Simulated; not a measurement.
# B3Pd: structure types compared, part 2 of 4

Aim: relax 2 candidate structures of B3Pd by the same steps and rank them by energy.

DFT PBE, scalar-relativistic, plane waves, PAW. Earlier steps stand in the parts before.

### 4 Full relaxation (candidate A)


input.yaml

```yaml
crystal:
  lattice:
    - [3.7061887115, 0.0, 0.0]
    - [-1.8530943558, 3.2096535754, 0.0]
    - [0.0, 0.0, 4.1604304172]
  atoms:
    - { symbol: B, position: [0.0, 0.0, 0.5] }
    - { symbol: B, position: [0.3333333333, 0.6666666667, 0.0] }
    - { symbol: B, position: [0.6666666667, 0.3333333333, 0.0] }
    - { symbol: Pd, position: [0.0, 0.0, 0.0] }
basis:
  ecutwfc: 420
kpoints:
  mp_grid: { grid: [12, 12, 12] }
hamiltonian:
  xc: pbe
scf:
  occupations: { method: gaussian, width: 0.1 }
output:
  forces: true
  stress: true
  eigenvalues: true
relax:
  adjacent_minimum: "off"
  f_tol: 0.01
  max_steps: 80
  cell: { stress_tol: 0.05 }
```

Run with:

```
$ dft run input.yaml --threads 1 --pin off --max-ram 2560MiB --backend cpu --events-out ev --progress --plain --runs-dir out
```

The log of the run:

```text
Warning: RAYON_NUM_THREADS=1 ignored (pool sized by the plan → 1); use --threads N
Engine: dft, aarch64-unknown-linux-gnu
Pseudopotentials: kind: paw
Pseudopotential: B, paw, valence charge 3, recommended cutoff 420 eV (normal), B.paw
Pseudopotential: Pd, paw, valence charge 18, recommended cutoff 420 eV (normal), Pd.paw
Functional definition: PBE
  parameter kappa = 0.804
  parameter beta = 0.06672455060314922
  exchange = pbe_x(kappa = kappa, mu = beta*pi^2/3)
  correlation = pbe_c(beta = beta)
Crystal: 4 atoms, lattice volume = 49.491 Å³
Basis set: ecut = 420 eV, 997 PW (Γ), exchange–correlation on 50×50×60 points (8 copies of the dense FFT grid, shifted against one another)
Bands: 18, of which v1, the nominal top of the filled ones, is band 14 counted from 1 (13 counted from 0)
Symmetry: 24 space group operations
Space group: P6/mmm (ITA 191), of the structure as read, at distance tolerance 3.7e-5 Å
k-points: 133 of 1728
Non-local potential: B, projectors of the file, l = 0: 2, l = 1: 2, l = 2: 1
Non-local potential: Pd, projectors of the file, l = 0: 2, l = 1: 2, l = 2: 2, l = 3: 1
PAW form: soft (Blöchl's): semilocal exchange-correlation on the pseudo side does not see the compensation charge
PAW one-centre angular grid: B, 110 points (default); XC on 64 Gauss nodes
PAW one-centre angular grid: Pd, 590 points (default); XC on 64 Gauss nodes
Initial density: superposition of atomic densities (neutral atoms: chi_scale 0, normalization atom), corrected by the library's trained network
Initial wavefunctions: pseudopotential atomic-orbital guess
Functional: x = pbe(κ = 0.804, μ = 0.2195149727645171), c = pbe(β = 0.06672455060314922)
SCF iter   1: F=—  HF=-7434.858651 eV  |F-HF|=—  |Δ(HF+E_count)|=         —  Δρ=2.76e-2  dr2=4.76e-1  ethr=1.77e-3  ⟨swp⟩=5.6  Hψ=11704  notcnv=0
preconditioner: auto → none  [metal: Δε(μ)=0.014 eV  Ē_g=8.259 eV  σ=0.100 eV  W_gap=0.08  n_scr=8 (ndim 8)  ℏωp=23.0 eV  f_vac=0.000  D(μ)=2.01/eV (n_scr^D=20)  sad-step TF]
SCF iter   2: F=—  HF=-7434.788992 eV  |F-HF|=—  |Δ(HF+E_count)|=   6.97e-2  Δρ=1.41e-2  dr2=1.42e-1  ethr=1.76e-3  ⟨swp⟩=1.8  Hψ=3637  notcnv=0  defer=5
SCF iter   3: F=—  HF=-7434.758146 eV  |F-HF|=—  |Δ(HF+E_count)|=   3.08e-2  Δρ=1.50e-3  dr2=1.26e-3  ethr=5.26e-4  ⟨swp⟩=2.0  Hψ=3913  notcnv=0  defer=11
SCF iter   4: F=—  HF=-7434.758064 eV  |F-HF|=—  |Δ(HF+E_count)|=   8.20e-5  Δρ=3.17e-4  dr2=4.44e-5  ethr=4.68e-6  ⟨swp⟩=2.1  Hψ=3819  notcnv=0  defer=11
SCF iter   5: F=—  HF=-7434.758075 eV  |F-HF|=—  |Δ(HF+E_count)|=   1.15e-5  Δρ=3.88e-5  dr2=3.42e-7  ethr=1.65e-7  ⟨swp⟩=2.3  Hψ=3650  notcnv=0  defer=16
SCF iter   6: F=-7434.758075 eV  HF=-7434.758075 eV  |F-HF|=4.92e-9  |Δ(HF+E_count)|=   1.76e-7  Δρ=4.55e-6  dr2=1.08e-8  ethr=3.70e-10  ⟨swp⟩=5.8  Hψ=10334  notcnv=0
SCF 1 converged in 6 iterations: F = -7434.758075 eV  dr2 = 1.08e-8
relax step   1: F+E_penalty+E_count = -7434.75807533 eV  Δ(F+E_penalty+E_count) = +0.000e0 eV  max|allowed force component| = 1.619e-17 eV/Å  Δτ_max = 0.0000 Å  P = +0.174 GPa  Ω = 49.491 Å³  (6 SCF iters, dr2 threshold 1.00e-7 eV, accepted)
Crystal: 4 atoms, lattice volume = 49.526 Å³
Initial density: handed on by an earlier stage of this run
Initial wavefunctions: those handed on with the density
iter 1 solved again at ethr=1.12e-7 eV; its pass at ethr=3.10e-3 eV (dr2=3.03e-5 eV) is discarded
SCF iter   1: F=—  HF=-7434.758121 eV  |F-HF|=—  |Δ(HF+E_count)|=         —  Δρ=2.25e-4  dr2=3.54e-5  ethr=1.12e-7  ⟨swp⟩=2.1  Hψ=13794  notcnv=0
preconditioner: auto → none  [metal: Δε(μ)=0.014 eV  Ē_g=8.064 eV  σ=0.100 eV  W_gap=0.08  n_scr=8 (ndim 8)  ℏωp=23.0 eV  f_vac=0.000  D(μ)=2.16/eV (n_scr^D=20)]
SCF iter   2: F=—  HF=-7434.758119 eV  |F-HF|=—  |Δ(HF+E_count)|=   1.37e-6  Δρ=7.75e-5  dr2=1.88e-6  ethr=1.12e-7  ⟨swp⟩=2.1  Hψ=3397  notcnv=0
iter 3 did not close the SCF: its close was put off for the readings that it lacked (scf_convergence_deferred on its scf_iter line)
SCF iter   3: F=-7434.758119 eV  HF=-7434.758119 eV  |F-HF|=1.12e-7  |Δ(HF+E_count)|=   4.39e-7  Δρ=2.58e-5  dr2=2.50e-7  ethr=6.96e-9  ⟨swp⟩=2.3  Hψ=4137  notcnv=0
iter 4 did not close the SCF: its close was put off for the readings that it lacked (scf_convergence_deferred on its scf_iter line)
SCF iter   4: F=-7434.758119 eV  HF=-7434.758119 eV  |F-HF|=5.87e-10  |Δ(HF+E_count)|=   1.32e-8  Δρ=4.55e-6  dr2=6.32e-9  ethr=9.24e-10  ⟨swp⟩=2.3  Hψ=3498  notcnv=0
iter 5 did not close the SCF: its close was put off for the readings that it lacked (scf_convergence_deferred on its scf_iter line)
SCF iter   5: F=-7434.758119 eV  HF=-7434.758119 eV  |F-HF|=8.19e-12  |Δ(HF+E_count)|=   1.93e-9  Δρ=2.61e-7  dr2=2.21e-11  ethr=2.34e-11  ⟨swp⟩=2.5  Hψ=3577  notcnv=0
SCF iter   6: F=-7434.758119 eV  HF=-7434.758119 eV  |F-HF|=1.82e-12  |Δ(HF+E_count)|=  1.55e-11  Δρ=3.03e-8  dr2=3.32e-13  ethr=1.00e-12  ⟨swp⟩=1.0  Hψ=5334  notcnv=0
SCF 2 converged in 6 iterations: F = -7434.758119 eV  dr2 = 3.32e-13
relax step   2: F+E_penalty+E_count = -7434.75811869 eV  Δ(F+E_penalty+E_count) = -4.336e-5 eV  max|allowed force component| = 4.048e-17 eV/Å  Δτ_max = 0.0000 Å  P = +0.042 GPa  Ω = 49.526 Å³  energy of the carried Pulay correction = -3.559e-5 eV  (6 SCF iters, dr2 threshold 2.72e-7 eV, accepted)
Crystal: 4 atoms, lattice volume = 49.532 Å³
iter 1 solved again at ethr=2.19e-8 eV; its pass at ethr=3.10e-3 eV (dr2=5.92e-6 eV) is discarded
SCF iter   1: F=—  HF=-7434.758122 eV  |F-HF|=—  |Δ(HF+E_count)|=         —  Δρ=1.06e-4  dr2=7.25e-6  ethr=2.19e-8  ⟨swp⟩=2.0  Hψ=13812  notcnv=0
preconditioner: auto → none  [metal: Δε(μ)=0.003 eV  Ē_g=8.063 eV  σ=0.100 eV  W_gap=0.02  n_scr=8 (ndim 8)  ℏωp=23.0 eV  f_vac=0.000  D(μ)=2.16/eV (n_scr^D=20)]
SCF iter   2: F=—  HF=-7434.758127 eV  |F-HF|=—  |Δ(HF+E_count)|=   4.87e-6  Δρ=4.65e-5  dr2=8.43e-7  ethr=2.19e-8  ⟨swp⟩=2.2  Hψ=3264  notcnv=0
SCF iter   3: F=—  HF=-7434.758127 eV  |F-HF|=—  |Δ(HF+E_count)|=   1.07e-7  Δρ=1.50e-5  dr2=8.03e-8  ethr=3.12e-9  ⟨swp⟩=2.4  Hψ=3666  notcnv=0
iter 4 did not close the SCF: its close was put off for the readings that it lacked (scf_convergence_deferred on its scf_iter line)
SCF iter   4: F=-7434.758127 eV  HF=-7434.758127 eV  |F-HF|=5.50e-10  |Δ(HF+E_count)|=   4.73e-9  Δρ=3.09e-6  dr2=2.90e-9  ethr=2.97e-10  ⟨swp⟩=2.3  Hψ=3609  notcnv=0
iter 5 did not close the SCF: its close was put off for the readings that it lacked (scf_convergence_deferred on its scf_iter line)
SCF iter   5: F=-7434.758127 eV  HF=-7434.758127 eV  |F-HF|=7.28e-12  |Δ(HF+E_count)|=   1.09e-9  Δρ=2.36e-7  dr2=3.03e-11  ethr=1.07e-11  ⟨swp⟩=2.4  Hψ=3566  notcnv=0
SCF iter   6: F=-7434.758127 eV  HF=-7434.758127 eV  |F-HF|=9.09e-13  |Δ(HF+E_count)|=  8.19e-12  Δρ=2.42e-8  dr2=2.22e-13  ethr=1.00e-12  ⟨swp⟩=1.0  Hψ=5323  notcnv=0
SCF 3 converged in 6 iterations: F = -7434.758127 eV  dr2 = 2.22e-13
relax step   3: F+E_penalty+E_count = -7434.75812691 eV  Δ(F+E_penalty+E_count) = -8.221e-6 eV  max|allowed force component| = 8.789e-17 eV/Å  Δτ_max = 0.0000 Å  P = +0.006 GPa  Ω = 49.532 Å³  energy of the carried Pulay correction = -4.130e-5 eV  (6 SCF iters, dr2 threshold 2.90e-8 eV, accepted)
Initial wavefunctions: pseudopotential atomic-orbital guess (no wavefunctions were taken with the density)
iter 1 solved again at ethr=1.96e-8 eV; its pass at ethr=3.10e-3 eV (dr2=5.29e-6 eV) is discarded
SCF iter   1: F=—  HF=-7434.758154 eV  |F-HF|=—  |Δ(HF+E_count)|=         —  Δρ=3.82e-6  dr2=1.05e-9  ethr=1.96e-8  ⟨swp⟩=3.7  Hψ=18940  notcnv=0
preconditioner: auto → none  [metal: Δε(μ)=0.003 eV  Ē_g=8.062 eV  σ=0.100 eV  W_gap=0.02  n_scr=8 (ndim 8)  ℏωp=23.0 eV  f_vac=0.000  D(μ)=2.16/eV (n_scr^D=20)]
SCF iter   2: F=—  HF=-7434.758161 eV  |F-HF|=—  |Δ(HF+E_count)|=   7.46e-6  Δρ=1.70e-6  dr2=1.94e-10  ethr=3.87e-12  ⟨swp⟩=3.0  Hψ=4891  notcnv=0
iter 3 did not close the SCF: its close was put off for the readings that it lacked (scf_convergence_deferred on its scf_iter line)
SCF iter   3: F=-7434.758161 eV  HF=-7434.758161 eV  |F-HF|=3.73e-11  |Δ(HF+E_count)|=  7.77e-10  Δρ=4.21e-7  dr2=2.01e-11  ethr=1.00e-12  ⟨swp⟩=2.1  Hψ=3718  notcnv=0
iter 4 did not close the SCF: its close was put off for the readings that it lacked (scf_convergence_deferred on its scf_iter line)
SCF iter   4: F=-7434.758161 eV  HF=-7434.758161 eV  |F-HF|=1.82e-12  |Δ(HF+E_count)|=  4.55e-11  Δρ=9.11e-8  dr2=1.81e-12  ethr=1.00e-12  ⟨swp⟩=1.0  Hψ=2394  notcnv=0
iter 5 did not close the SCF: its close was put off for the readings that it lacked (scf_convergence_deferred on its scf_iter line)
SCF iter   5: F=-7434.758161 eV  HF=-7434.758161 eV  |F-HF|=9.09e-13  |Δ(HF+E_count)|=  2.73e-12  Δρ=3.06e-8  dr2=2.15e-13  ethr=1.00e-12  ⟨swp⟩=1.0  Hψ=2394  notcnv=0
iter 6 did not close the SCF: its close was put off for the readings that it lacked (scf_convergence_deferred on its scf_iter line)
SCF iter   6: F=-7434.758161 eV  HF=-7434.758161 eV  |F-HF|=1.82e-12  |Δ(HF+E_count)|=  9.09e-13  Δρ=3.71e-9  dr2=3.33e-15  ethr=1.00e-12  ⟨swp⟩=1.0  Hψ=2394  notcnv=0
SCF iter   7: F=-7434.758161 eV  HF=-7434.758161 eV  |F-HF|=9.09e-13  |Δ(HF+E_count)|=  1.82e-12  Δρ=7.29e-10  dr2=3.58e-16  ethr=1.00e-12  ⟨swp⟩=1.2  Hψ=5354  notcnv=0
SCF 4 converged in 7 iterations: F = -7434.758161 eV  dr2 = 3.58e-16
relax step   4: F+E_penalty+E_count = -7434.75816103 eV  Δ(F+E_penalty+E_count) = -3.412e-5 eV  max|allowed force component| = 8.789e-17 eV/Å  Δτ_max = 0.0000 Å  P = +0.007 GPa  Ω = 49.532 Å³  stress off target by 1.05e-2 GPa  SCF on the basis re-selected at this cell (its energy is not comparable with the rows above)  (7 SCF iters)
basis re-selected at this cell: Δ(F+E_penalty+E_count) = -3.412e-5 eV, ΔP = +0.001 GPa vs the last step (what re-selecting the basis moved, of the pressure what is left beyond the Pulay correction that the steps carried, after the strain that the cell walked since its last selection, with what the two solves' SCF thresholds leave and, on support functions, any second-order correction that the steps lacked; it is no measure of the basis error at this ecutwfc). This SCF's stress stands 1.05e-2 GPa from its target on what of the cell is left free (relax.cell.stress_tol is 5.00e-2 GPa) and its largest allowed force component is 8.79e-17 eV/Å (relax.f_tol is 1.00e-2 eV/Å): within both
SCF converged after 7 iterations
Free energy (F): -7434.758161 eV
Harris-Foulkes:  -7434.758161 eV  (|F-HF|=9.09e-13)
Internal energy: -7434.747381 eV  (E = F + TS)
E sigma→0 (E₀):  -7434.752771 eV
Entropy (-TS):   -0.010780 eV (-2.695 meV/atom)
Fermi energy:    10.601271 eV
--- Per-component energies (eV) ---
  E_band       = -323.998673
  E_kinetic    = 639.003991
  E_local      = -3236.741260  (includes V_loc(G=0)·N_el)
  E_nonlocal   = 248.989918
  E_hartree    = 1338.681588
  E_xc         = -259.863174
  E_vxc        = -319.460848  (∫ρ·V_xc dr)
  E_paw        = -3982.817587  (= ΣΔE_a)
  E_vpaw       = -333.153816  (= ΣTr[D̂ρ^β])
  E_aug_tail   = 0.000166  (compensation charges beyond the density's cutoff)
  E_ewald      = -2182.001023
  E_smearing   = -0.010780  (= −TS)
  E_closure    = -0.000000  (closes the sum)
  Σ components = -7434.758161   (vs F -7434.758161, Δ=0.00e0)
--- Forces (eV/Å), atoms counted from 1 ---
  atom   1  B     -0.00000000     0.00000000     0.00000000
  atom   2  B      0.00000000    -0.00000000     0.00000000
  atom   3  B      0.00000000     0.00000000    -0.00000000
  atom   4  Pd     0.00000000    -0.00000000     0.00000000
  max |Σ_I F_I| component: 2.31e-17 eV/Å
--- Stress (GPa, compression-positive) ---
        0.005058       0.000000      -0.000000
        0.000000       0.005058       0.000000
       -0.000000       0.000000       0.010487
  P = ⅓ Tr σ = 0.0069 GPa (0.069 kbar)
--- Band table (eV; the first three rows and the last of 133) ---
  k-point 0: bands = ["-76.7510", "-42.4769", "-42.4769", "-42.4608", "-2.1801", "1.7905", "2.3368", "2.3368", "5.4219", "5.4219", "6.2420", "10.6937", "10.6937", "10.7103", "10.8562", "13.1986", "13.2987", "13.2987"]
  k-point 1: bands = ["-76.7510", "-42.4769", "-42.4769", "-42.4607", "-2.1527", "1.8062", "2.3388", "2.3388", "5.3910", "5.3910", "6.0292", "10.7245", "10.7866", "10.7866", "10.9014", "13.3050", "13.3050", "13.3794"]
  k-point 2: bands = ["-76.7510", "-42.4769", "-42.4769", "-42.4605", "-2.0755", "1.8550", "2.3440", "2.3440", "5.3099", "5.3099", "5.5009", "10.7643", "10.9419", "11.0498", "11.0498", "13.3224", "13.3224", "13.9076"]
  k-point 132: bands = ["-76.7506", "-42.4856", "-42.4856", "-42.4587", "1.5862", "1.5862", "2.9579", "3.8876", "3.8876", "3.9867", "4.6963", "5.6452", "5.6452", "10.1112", "10.1112", "14.1552", "14.1552", "15.4957"]
--- Relaxed structure (3 steps of the walk, 3 accepted, 1 SCFs on fresh bases) ---
  F+E_penalty+E_count = -7434.75816103 eV   max|allowed force component| = 8.789e-17 eV/Å   (the final SCF, on the basis selected at the relaxed cell)
  cell:  # Å, volume = 49.5316 Å³
    - [3.7090317288062473, 2.8889675100777427e-11, 3.0948242627712254e-32]
    - [-1.8545158644281428, 3.21211570057428, 3.484230772285541e-21]
    - [-5.81977458075244e-34, 4.516344005713536e-21, 4.157483028764339]
  atoms:
    - { symbol: B, position: [5.7834322060456545e-36, 1.0814548027565045e-35, 0.5] }
    - { symbol: B, position: [0.33333333333333326, 0.6666666666666667, 3.7803898322444766e-35] }
    - { symbol: B, position: [0.6666666666666667, 0.3333333333333333, -3.7474759904214526e-35] }
    - { symbol: Pd, position: [3.569016007281491e-36, 1.173912117723055e-35, 3.395879654560017e-72] }
```

It took 23 s on 1 thread of Arm Neoverse V2, shared host; peak memory 0.38 GiB.

Relaxation path:

| step | E - E(step 1) (eV/cell) | largest force component (eV/Å) | pressure (GPa) | volume (Å³) |
| --- | --- | --- | --- | --- |
| 1 | 0.0000 | 0.0000 | 0.17 | 49.49 |
| 2 | 0.0000 | 0.0000 | 0.04 | 49.53 |
| 3 | -0.0001 | 0.0000 | 0.01 | 49.53 |
| 4 | -0.0001 | 0.0000 | 0.01 | 49.53 |

Step 1 is the start. Step 4 repeats the geometry before it on a plane-wave basis chosen anew for that cell, so its energy need not be comparable with the rows above.

|  | before | after | change |
| --- | --- | --- | --- |
| a (Å) | 3.706 | 3.709 | +0.1 % |
| b (Å) | 3.706 | 3.709 | +0.1 % |
| c (Å) | 4.160 | 4.157 | -0.1 % |
| volume (Å³/atom) | 12.37 | 12.38 | +0.1 % |
| shortest distance (Å) | 2.080 | 2.079 | -0.1 % |
| space group (0.01 Å) | P6/mmm | P6/mmm | same |

Forces and stress were held to the start's 24 operations: a distortion of lower symmetry was not tested.

### 5 Variant: pseudopotentials.kind nc

input.yaml

```yaml
crystal:
  lattice:
    - [3.7090317288, 0.0, 0.0]
    - [-1.8545158644, 3.2121157006, 0.0]
    - [0.0, 0.0, 4.1574830288]
  atoms:
    - { symbol: B, position: [0.0, 0.0, 0.5] }
    - { symbol: B, position: [0.3333333333, 0.6666666667, 0.0] }
    - { symbol: B, position: [0.6666666667, 0.3333333333, 0.0] }
    - { symbol: Pd, position: [0.0, 0.0, 0.0] }
basis:
  ecutwfc: 420
kpoints:
  mp_grid: { grid: [12, 12, 12] }
hamiltonian:
  xc: pbe
  pseudopotentials: { kind: nc }
scf:
  occupations: { method: gaussian, width: 0.1 }
output:
  forces: true
  eigenvalues: true
  stress: true
```

Run with:

```
$ dft run input.yaml --threads 1 --pin off --max-ram 2560MiB --backend cpu --events-out ev --progress --plain --runs-dir out
```

The log of the run, cut to the lines that bear on the results:

```text
Warning: basis.ecutwfc = 420 eV is below the records' recommended 1116 eV, and the density's cutoff is lower with it unless basis.ecutrho_ratio is high enough to keep the records' density cutoff: compare with a run at a higher cutoff
Warning: RAYON_NUM_THREADS=1 ignored (pool sized by the plan → 1); use --threads N
[...]
Pseudopotentials: kind: nc
Pseudopotential: B, nc, valence charge 3, recommended cutoff 1116 eV (normal), B.nc.paw
Pseudopotential: Pd, nc, valence charge 18, recommended cutoff 1115.666836 eV (normal), Pd.nc.paw
[... 1 set-up line as earlier in the session ...]
[...]
  atom   2  B     -0.00000000     0.00000000     0.00000000
  atom   3  B     -0.00000000    -0.00000000     0.00000000
  atom   4  Pd    -0.00000000     0.00000000     0.00000000
[...]
--- Stress (GPa, compression-positive) ---
       -5.690955       0.000000       0.000000
        0.000000      -5.690955       0.000000
        0.000000       0.000000      -2.736083
  P = ⅓ Tr σ = -4.7060 GPa (-47.060 kbar)
--- Band table (eV; the first three rows and the last of 133) ---
  k-point 0: bands = ["-78.1427", "-45.2872", "-45.2872", "-45.2755", "-2.0864", "1.8001", "2.3962", "2.3962", "5.4281", "5.4281", "6.3083", "10.7767", "10.7767", "10.7927", "11.1759", "13.4666", "13.6532", "13.6532"]
[...]
```

It took 7 s on 1 thread of Arm Neoverse V2, shared host; peak memory 0.29 GiB.

| run | ending | energy change | pressure (GPa) | gap (eV) | force (eV/Å) | cycles | time |
| --- | --- | --- | --- | --- | --- | --- | --- |
| step 4 | converged | - | 0.0 | 0.00 | 0.00 | - | 23 s |
| variant | converged | not comparable | -4.7 | 0.00 | 0.00 | 11 | 7 s |

A change of potentials puts the total energy on another scale; the pressure goes from 0.0 to -4.7 GPa. The cutoff is far under what these potentials recommend, so these values carry a basis error that can be large.

### 6 Candidate B: Na3As type (P6_3/mmc, No. 194)

The structure is hexagonal, space group P6_3/mmc (No. 194). Conventional cell: a = 3.721 Å, b = 3.721 Å, c = 6.500 Å, α = 90.00°, β = 90.00°, γ = 120.00°. Around B (site symmetry -6m2) lie 3 Pd at 2.15 Å. Pd (site symmetry -6m2) has 11 B at 2.15 to 2.41 Å as nearest neighbours.

```
CELL_PARAMETERS angstrom
3.72065 0.00000 0.00000
-1.86033 3.22218 0.00000
0.00000 0.00000 6.50007
ATOMIC_POSITIONS crystal
B 0.00000 0.00000 0.25000
B 0.00000 0.00000 0.75000
B 0.33333 0.66667 0.58330
B 0.66667 0.33333 0.08330
B 0.33333 0.66667 0.91670
B 0.66667 0.33333 0.41670
Pd 0.33333 0.66667 0.25000
Pd 0.66667 0.33333 0.75000
```

### 7 Quick check of gap, pressure and forces (candidate B)

input.yaml

```yaml
crystal:
  lattice:
    - [3.7206534657, 0.0, 0.0]
    - [-1.8603267328, 3.22218042, 0.0]
    - [0.0, 0.0, 6.5000734754]
  atoms:
    - { symbol: B, position: [0.0, 0.0, 0.25] }
    - { symbol: B, position: [0.0, 0.0, 0.75] }
    - { symbol: B, position: [0.3333333333, 0.6666666667, 0.5833] }
    - { symbol: B, position: [0.6666666667, 0.3333333333, 0.0833] }
    - { symbol: B, position: [0.3333333333, 0.6666666667, 0.9167] }
    - { symbol: B, position: [0.6666666667, 0.3333333333, 0.4167] }
    - { symbol: Pd, position: [0.3333333333, 0.6666666667, 0.25] }
    - { symbol: Pd, position: [0.6666666667, 0.3333333333, 0.75] }
basis:
  ecutwfc: 420
kpoints:
  mp_grid: { grid: [6, 6, 4] }
hamiltonian:
  xc: pbe
scf:
  occupations: { method: gaussian, width: 0.1 }
  lower_state_search: "off"
output:
  forces: true
  stress: true
  eigenvalues: true
```

Run with:

```
$ dft run input.yaml --threads 1 --pin off --max-ram 2560MiB --backend cpu --events-out ev --progress --plain --runs-dir out
```

The log of the run, cut to the lines that bear on the results:

```text
Warning: RAYON_NUM_THREADS=1 ignored (pool sized by the plan → 1); use --threads N
[...]
[... 4 set-up lines as earlier in the session ...]
[...]
Crystal: 8 atoms, lattice volume = 77.927 Å³
[...]
  atom   5  B      0.00000000    -0.00000000    -1.28067030
  atom   6  B     -0.00000000     0.00000000    -1.28067030
  atom   7  Pd     0.00000000    -0.00000000     0.00000000
  atom   8  Pd    -0.00000000     0.00000000    -0.00000000
[...]
--- Stress (GPa, compression-positive) ---
       -2.468612      -0.000000       0.000000
       -0.000000      -2.468612      -0.000000
        0.000000      -0.000000      -6.802898
  P = ⅓ Tr σ = -3.9134 GPa (-39.134 kbar)
--- Band table (eV; the first three rows and the last of 21) ---
[...]
```

It took 2.8 s on 1 thread of Arm Neoverse V2, shared host; peak memory 0.33 GiB.

Read-out: pressure -3.9 GPa, largest force 1.28 eV/Å, gap on this mesh none (metal). With stress or forces this large, a rough relaxation on a coarse mesh goes ahead of the careful one.

[end of part 2 of 4]
